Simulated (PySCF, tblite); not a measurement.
**C6H5BrOS2: geometry, infrared bands and NMR shifts**

Aim: predict the infrared bands and NMR shifts of C6H5BrOS2 (`CSc1csc(C(=O)Br)c1`).

Computed with tblite 0.8.0 and PySCF 2.14.0, with density-fitted response routines of our own, on a single molecule in the gas phase. Atoms count from 0, in the outputs and in this text.

## (1) Starting geometry

15 atoms, charge 0, multiplicity 1; geometry from: force field or distance geometry start.

Bonds of the start (Å): C0–S1 1.78, S1–C2 1.83, C2–C3 1.35, C3–S4 1.90, S4–C5 1.92, C5–C6 1.48, C6–O7 1.26, C6–Br8 1.90, C5–C9 1.36, C9–C2 1.34, C0–H10 1.10, C0–H11 1.13, C0–H12 1.10, C3–H13 1.08, C9–H14 1.11.

## (2) Geometry optimisation with GFN2-xTB

What the job is given:

```
{"job": {"kind": "relax", "xc": "GFN2-xTB", "basis": "xTB"}, "charge": 0, "multiplicity": 1}
C     -2.895300     0.838100    -0.312500
S     -1.848100     0.542900     1.094900
C     -0.308000    -0.330800     0.638200
C     -0.257200    -1.683100     0.621200
S      1.466500    -2.304900     0.102600
C      1.878200    -0.438400    -0.056800
C      3.198700     0.068700    -0.475500
O      4.096300    -0.777900    -0.738600
Br     3.569400     1.929900    -0.604700
C      0.806500     0.327300     0.278800
H     -2.389700     1.323500    -1.158300
H     -3.712400     1.542700     0.015900
H     -3.417300    -0.100100    -0.560500
H     -1.055200    -2.368200     0.885800
H      0.863100     1.438100     0.247700
```

The run is started by

```
$ OMP_NUM_THREADS=1 python probes_run.py task.json out
```

One launch serves the whole session: the jobs run in the order shown.

What it wrote:

```text
step      E/eV     max force
  0    -815.25251    5.261
  1    -815.89987    5.148
  2    -816.22695    1.939
  3    -816.37020    0.990
  4    -816.42588    0.730
  5    -816.48107    0.597
  6    -816.51684    0.526
  7    -816.54288    0.393
  8    -816.55816    0.328
  9    -816.56589    0.239
 10    -816.57136    0.185
 11    -816.57726    0.195
 12    -816.58312    0.274
 13    -816.58821    0.224
 14    -816.59284    0.268
 15    -816.59809    0.300
 16    -816.60383    0.214
 17    -816.60935    0.205
 18    -816.61434    0.191
 19    -816.61831    0.196
 20    -816.62081    0.154
 21    -816.62205    0.074
 22    -816.62266    0.061
 23    -816.62323    0.088
 24    -816.62399    0.104
 25    -816.62496    0.096
 26    -816.62612    0.100
 27    -816.62746    0.112
 28    -816.62899    0.120
 29    -816.63057    0.119
 30    -816.63193    0.115
 31    -816.63296    0.092
 32    -816.63384    0.081
 33    -816.63473    0.088
 34    -816.63560    0.071
 35    -816.63637    0.065
 36    -816.63708    0.068
 37    -816.63782    0.068
 38    -816.63861    0.073
 39    -816.63951    0.079
 40    -816.64059    0.078
 41    -816.64182    0.096
 42    -816.64298    0.084
 43    -816.64376    0.054
 44    -816.64420    0.050
 45    -816.64452    0.054
 46    -816.64479    0.047
 47    -816.64498    0.041
 48    -816.64514    0.044
 49    -816.64531    0.049
 50    -816.64550    0.044
 51    -816.64566    0.030
 52    -816.64579    0.029
 53    -816.64589    0.026
 54    -816.64603    0.032
 55    -816.64619    0.031
 56    -816.64636    0.029
 57    -816.64650    0.029
 58    -816.64660    0.028
 59    -816.64671    0.029
 60    -816.64680    0.025
 61    -816.64686    0.021
 62    -816.64691    0.021
 63    -816.64696    0.025
 64    -816.64706    0.038
 65    -816.64719    0.042
 66    -816.64734    0.032
 67    -816.64747    0.040
 68    -816.64763    0.043
 69    -816.64789    0.052
 70    -816.64835    0.073
 71    -816.64898    0.078
 72    -816.64965    0.059
 73    -816.65010    0.076
 74    -816.65048    0.086
 75    -816.65092    0.059
 76    -816.65132    0.040
 77    -816.65155    0.031
 78    -816.65175    0.033
 79    -816.65194    0.035
 80    -816.65220    0.037
 81    -816.65255    0.055
 82    -816.65290    0.065
 83    -816.65327    0.057
 84    -816.65351    0.043
 85    -816.65370    0.031
 86    -816.65388    0.033
 87    -816.65411    0.042
 88    -816.65439    0.052
 89    -816.65481    0.066
 90    -816.65481    0.158
 91    -816.65590    0.057
 92    -816.65684    0.057
 93    -816.65507    0.423
 94    -816.65965    0.099
 95    -816.66174    0.089
 96    -816.65271    0.510
 97    -816.66310    0.122
 98    -816.66125    0.179
 99    -816.66452    0.099
100    -816.66625    0.107
101    -816.67340    0.322
102    -816.67922    0.211
103    -816.68855    0.492
104    -816.70356    0.330
105    -816.71254    0.306
106    -816.71703    0.276
107    -816.72036    0.234
108    -816.72375    0.240
109    -816.72584    0.418
110    -816.72793    0.127
111    -816.72938    0.120
112    -816.73131    0.150
113    -816.73364    0.139
114    -816.73377    0.158
115    -816.73561    0.102
116    -816.73647    0.091
117    -816.73765    0.110
118    -816.73877    0.160
119    -816.74010    0.104
120    -816.74189    0.121
121    -816.74440    0.100
122    -816.74580    0.112
123    -816.74617    0.180
124    -816.74736    0.082
125    -816.74794    0.060
126    -816.74851    0.061
127    -816.74889    0.069
128    -816.74930    0.072
129    -816.74962    0.076
130    -816.75000    0.063
131    -816.75022    0.055
132    -816.75040    0.043
133    -816.75058    0.035
134    -816.75080    0.041
135    -816.75110    0.046
136    -816.75151    0.053
137    -816.75191    0.072
138    -816.75242    0.071
139    -816.75299    0.065
140    -816.75343    0.052
141    -816.75364    0.064
142    -816.75388    0.034
143    -816.75405    0.020
144    -816.75423    0.029
145    -816.75432    0.039
146    -816.75447    0.038
147    -816.75457    0.021
148    -816.75462    0.019
149    -816.75464    0.012
150    -816.75466    0.009
```

Hardware: 1 thread of Arm Neoverse V1, shared host.

Along the way: (not every step is listed)

```tsv
step	energy from step 0 (eV)	largest force (eV/Å)
0	0.0000	5.2612
1	-0.6474	5.1476
2	-0.9744	1.9391
3	-1.1177	0.9897
4	-1.1734	0.7301
5	-1.2286	0.5973
6	-1.2643	0.5264
7	-1.2904	0.3926
8	-1.3057	0.3284
21	-1.3695	0.0739
34	-1.3831	0.0713
47	-1.3925	0.0406
60	-1.3943	0.0252
73	-1.3976	0.0756
86	-1.4014	0.0327
99	-1.4120	0.0986
112	-1.4788	0.1500
125	-1.4954	0.0597
138	-1.4999	0.0709
145	-1.5018	0.0388
146	-1.5020	0.0381
147	-1.5021	0.0209
148	-1.5021	0.0188
149	-1.5021	0.0122
150	-1.5021	0.0087
```

Close pairs (by a distance rule), those that changed most:

```tsv
bond	before (Å)	after (Å)	change (Å)
C3–S4	1.904	1.704	-0.201
S4–C5	1.918	1.742	-0.176
C6–Br8	1.902	1.993	+0.091
C6–O7	1.262	1.186	-0.076
S1–C2	1.829	1.755	-0.073
C2–C9	1.343	1.404	+0.061
C5–C6	1.475	1.427	-0.048
C0–H11	1.128	1.086	-0.042
```

The end geometry stands in the next job.

## (3) Infrared spectrum with GFN2-xTB

What the job is given:

```
{"job": {"kind": "ir", "xc": "GFN2-xTB", "basis": "xTB"}, "charge": 0, "multiplicity": 1}
C     -2.426870     1.232868    -0.212902
S     -2.315074    -0.386123     0.602450
C     -0.599240    -0.736837     0.483364
C     -0.073239    -1.899908     0.996871
S      1.610743    -2.029304     0.773262
C      1.640065    -0.486693    -0.036522
C      2.897542    -0.001939    -0.506623
O      3.976693    -0.488159    -0.435421
Br     2.735981     1.767336    -1.409098
C      0.383486     0.072789    -0.109358
H     -1.832161     1.962311     0.328378
H     -3.475776     1.509350    -0.170996
H     -2.109266     1.148587    -1.247860
H     -0.614751    -2.679454     1.495363
H      0.197452     1.023164    -0.572823
```

What it wrote:

```text
mode    cm-1     km/mol
  1      31.6      3.01
  2      47.3      0.79
  3      81.1      1.79
  4     115.1      4.09
  5     187.1      0.76
  6     205.2      0.03
  7     226.8      3.20
  8     231.4      0.30
  9     298.6      4.59
 10     320.4      1.33
 11     401.1      0.34
 12     403.4      0.67
 13     481.2      0.84
 14     546.3      0.04
 15     603.3     20.07
 16     666.7    156.10
 17     729.5      5.64
 18     740.1     15.10
 19     742.8      9.02
 20     810.4      2.06
 21     859.1     44.46
 22     882.1     31.32
 23     939.8      0.68
 24     955.2      6.43
 25    1084.1     20.84
 26    1124.5    174.54
 27    1171.1      0.76
 28    1314.1      0.26
 29    1360.6     77.34
 30    1390.0    185.86
 31    1444.8     16.92
 32    1448.7      9.89
 33    1506.3     45.06
 34    1814.3    538.47
 35    3030.4      1.34
 36    3040.2      4.92
 37    3060.3      1.38
 38    3156.5      2.33
 39    3167.0      4.07
```

Hardware: 1 thread of Arm Neoverse V1, shared host.

Which atoms move in the most intense modes:

```tsv
cm⁻¹	km/mol	atoms
667	156.1	C6 49 %, C9 16 %, C5 13 %, O7 12 %
859	44.5	C2 36 %, C9 21 %, C3 21 %
882	31.3	C3 57 %, S4 18 %, H13 17 %
1124	174.5	C5 42 %, C6 17 %, H13 12 %, C9 12 %
1361	77.3	C2 42 %, C9 24 %, C5 14 %
1390	185.9	C2 47 %, C3 28 %, C9 13 %, C5 10 %
1506	45.1	C5 39 %, C9 32 %, C2 13 %, C3 10 %
1814	538.5	C6 61 %, O7 37 %
```

## (4) Shielding tensors: PBE0/pcSseg-1

The job, as its differences from that of step 3:

```diff
@@ -1,2 +1,2 @@
-{"job": {"kind": "ir", "xc": "GFN2-xTB", "basis": "xTB"}, "charge": 0, "multiplicity": 1}
+{"job": {"kind": "nmr", "xc": "PBE0", "basis": "pcSseg-1"}, "charge": 0, "multiplicity": 1}
 C     -2.426870     1.232868    -0.212902
```

Method: GIAO PBE0/pcSseg-1 NMR shielding, non-relativistic, gas phase.

What it wrote:

```text
coarse grid: 68584 points
cycle   1  E = -3675.9933048548  dE =  6.712e-01  |g| = 1.040e+00  |ddm| = 4.410e+00
cycle   2  E = -3675.3738629488  dE =  6.194e-01  |g| = 1.978e+00  |ddm| = 2.501e+00
cycle   3  E = -3676.1004834375  dE = -7.266e-01  |g| = 3.877e-01  |ddm| = 2.192e+00
cycle   4  E = -3676.1243150551  dE = -2.383e-02  |g| = 1.696e-01  |ddm| = 5.701e-01
cycle   5  E = -3676.1311306820  dE = -6.816e-03  |g| = 6.587e-02  |ddm| = 2.722e-01
cycle   6  E = -3676.1321526255  dE = -1.022e-03  |g| = 2.083e-02  |ddm| = 8.861e-02
cycle   7  E = -3676.1322581262  dE = -1.055e-04  |g| = 5.412e-03  |ddm| = 2.374e-02
cycle   8  E = -3676.1322635858  dE = -5.460e-06  |g| = 2.807e-03  |ddm| = 8.682e-03
final grid: 141888 points
cycle   9  E = -3676.1322941740  dE =  6.679e-06  |g| = 5.668e-03  |ddm| = 9.919e-03
cycle  10  E = -3676.1322632540  dE =  3.092e-05  |g| = 1.199e-02  |ddm| = 2.007e-02
cycle  11  E = -3676.1323029608  dE = -3.971e-05  |g| = 7.236e-04  |ddm| = 1.371e-02
cycle  12  E = -3676.1323030898  dE = -1.290e-07  |g| = 1.059e-04  |ddm| = 7.423e-04
cycle  13  E = -3676.1323030930  dE = -3.133e-09  |g| = 1.678e-05  |ddm| = 1.506e-04
cycle  14  E = -3676.1323030930  dE = -4.820e-11  |g| = 1.447e-05  |ddm| = 3.800e-05
converged SCF energy = -3676.1323030930

GIAO shielding tensors (ppm)
atom      isotropic    diamagn.    paramagn.     s11        s22        s33       span
  0 C      166.703     251.309     -84.606    152.934    163.902    183.273     30.339
  1 S      500.773    1054.676    -553.903    314.265    446.173    741.881    427.616
  2 C       41.348     258.971    -217.623    -22.170     18.574    127.640    149.810
  3 C       47.944     255.991    -208.047    -37.464     44.639    136.658    174.123
  4 S      238.176    1055.304    -817.128     69.291    241.396    403.840    334.548
  5 C       42.806     265.177    -222.371     -5.015     31.293    102.140    107.155
  6 C       14.764     241.647    -226.883    -73.439     37.585     80.146    153.585
  7 O     -230.710     391.352    -622.062   -609.046   -279.076    195.992    805.038
  8 Br    1649.125    3124.119   -1474.995    819.990   1251.816   2875.568   2055.578
  9 C       43.003     249.930    -206.926    -29.653     14.856    143.807    173.461
 10 H       29.057      30.422      -1.365     24.811     26.755     35.604     10.794
 11 H       29.333      27.272       2.061     23.845     26.472     37.681     13.835
 12 H       29.044      30.411      -1.367     24.793     26.742     35.597     10.805
 13 H       24.383      30.828      -6.446     20.381     25.415     27.351      6.970
 14 H       23.776      32.231      -8.454     17.701     21.558     32.070     14.369
```

Wall time 58 s (1 thread of Arm Neoverse V1, shared host); peak memory 1.1 GiB.

Shifts follow as δ = σ(reference) − σ, with reference shieldings (ppm) from runs at the same level and on the same kind of geometry: 1H TMS 31.72, 13C TMS 186.9, 17O H2O 336.1, 33S CS2 504, 79Br HBr 2622. The references are single molecules in the gas phase, so shifts against H2O, NH3, PH3, H3PO4 or CFCl3 are not on the usual liquid scales and can be off by tens of ppm. Atoms listed in one row are averaged.

```tsv
atoms	environment	σ (ppm)	δ (ppm)	δ scaled to CDCl3
C6	carbonyl carbon	14.8	172.2	151.3
C2	aromatic carbon bearing sulfur	41.3	145.6	135.8
C5	substituted aromatic carbon next to the ring sulfur	42.8	144.1	134.3
C9	aromatic CH	43.0	143.9	138.6
C3	aromatic CH next to the ring sulfur	47.9	139.0	129.3
C0	methyl carbon bonded to S	166.7	20.2	13.4
H14	hydrogen on an aromatic CH	23.78	7.94	7.59
H13	hydrogen on an aromatic CH next to the ring sulfur	24.38	7.33	7.02
H10, H11, H12	hydrogen on a methyl carbon bonded to S	29.14	2.57	2.53
S4	aromatic ring sulfur	238	266	–
S1	sulfide sulfur	501	3	–
O7	carbonyl oxygen	-230.7	566.8	–
Br8	bromine bonded to C	1649	973	–
```

The scaled column applies a straight-line fit of computed shieldings to shifts measured in CDCl3, with any fitted terms for Cl, Br or S neighbours (root-mean-square error 0.16 ppm for H, 1.9 ppm for C).

The run also stored atomic charges by several schemes (e):

```tsv
atoms	Mulliken	IAO	Hirshfeld	ESP fit
C0	-0.41	-0.51	-0.11	-0.42
S1	0.12	0.17	0.03	-0.11
C2	-0.27	-0.14	-0.04	0.02
C3	-0.21	-0.31	-0.07	-0.34
S4	0.41	0.41	0.16	0.15
C5	-0.44	-0.21	-0.05	-0.08
C6	0.41	0.33	0.15	0.29
O7	-0.29	-0.34	-0.20	-0.29
Br8	-0.22	-0.12	-0.08	-0.14
C9	0.14	-0.15	-0.06	-0.01
```

Mayer bond orders: C0–S1 1.01, S1–C2 1.06, C2–C3 1.47, C3–S4 1.21, S4–C5 1.15, C5–C6 0.98, C6–O7 2.04, C6–Br8 0.96, C5–C9 1.41, C9–C2 1.23.

Ring of atoms C2, C3, S4, C5, C9: NICS(0) -11.2, NICS(1) -10.5, NICS(1)zz -22.2 ppm (means of both faces).

## (5) Outcome

| quantity | value |
| --- | --- |
| strongest single infrared mode (GFN2-xTB) | 1814 cm⁻¹, 538 km/mol |
| zero-point energy (GFN2-xTB) | 58.1 kcal/mol |
| 13C shifts against TMS (PBE0/pcSseg-1) | 172.2, 145.6, 144.1, 143.9, 139.0, 20.2 ppm |
| 1H shifts against TMS (PBE0/pcSseg-1, means over atoms taken as alike) | 7.94, 7.33, 2.57 ppm |
| 33S shifts against CS2 (PBE0/pcSseg-1) | 266, 3 ppm |
| 17O shifts against H2O (PBE0/pcSseg-1) | 566.8 ppm |
| 79Br shifts against HBr (PBE0/pcSseg-1) | 973 ppm |

Over 150 steps the energy fell by 1.502 eV; of the close pairs, C3–S4 changed most, 1.904 to 1.704 Å. No mode is imaginary among the 39: a minimum at this level. The strongest single mode, at 1814 cm⁻¹, moves mainly C6 and O7. GFN2-xTB is a fitted tight-binding method: band positions and strengths are rough. Its intensities can rank the bands wrongly. C6 stands next to heavy halogen, whose spin-orbit shielding this run leaves out, so the computed shift lies too far downfield, most of all for carbon beside Br or I. At PBE0/pcSseg-1: The largest span, 2056 ppm, is at Br8, where the paramagnetic term is -1475 ppm. NICS(1)zz of -22 ppm above the planar ring from C2 marks a diatropic (aromatic) ring current. Spin-orbit coupling is left out, which matters for shieldings and couplings at and beside the heavy atoms.
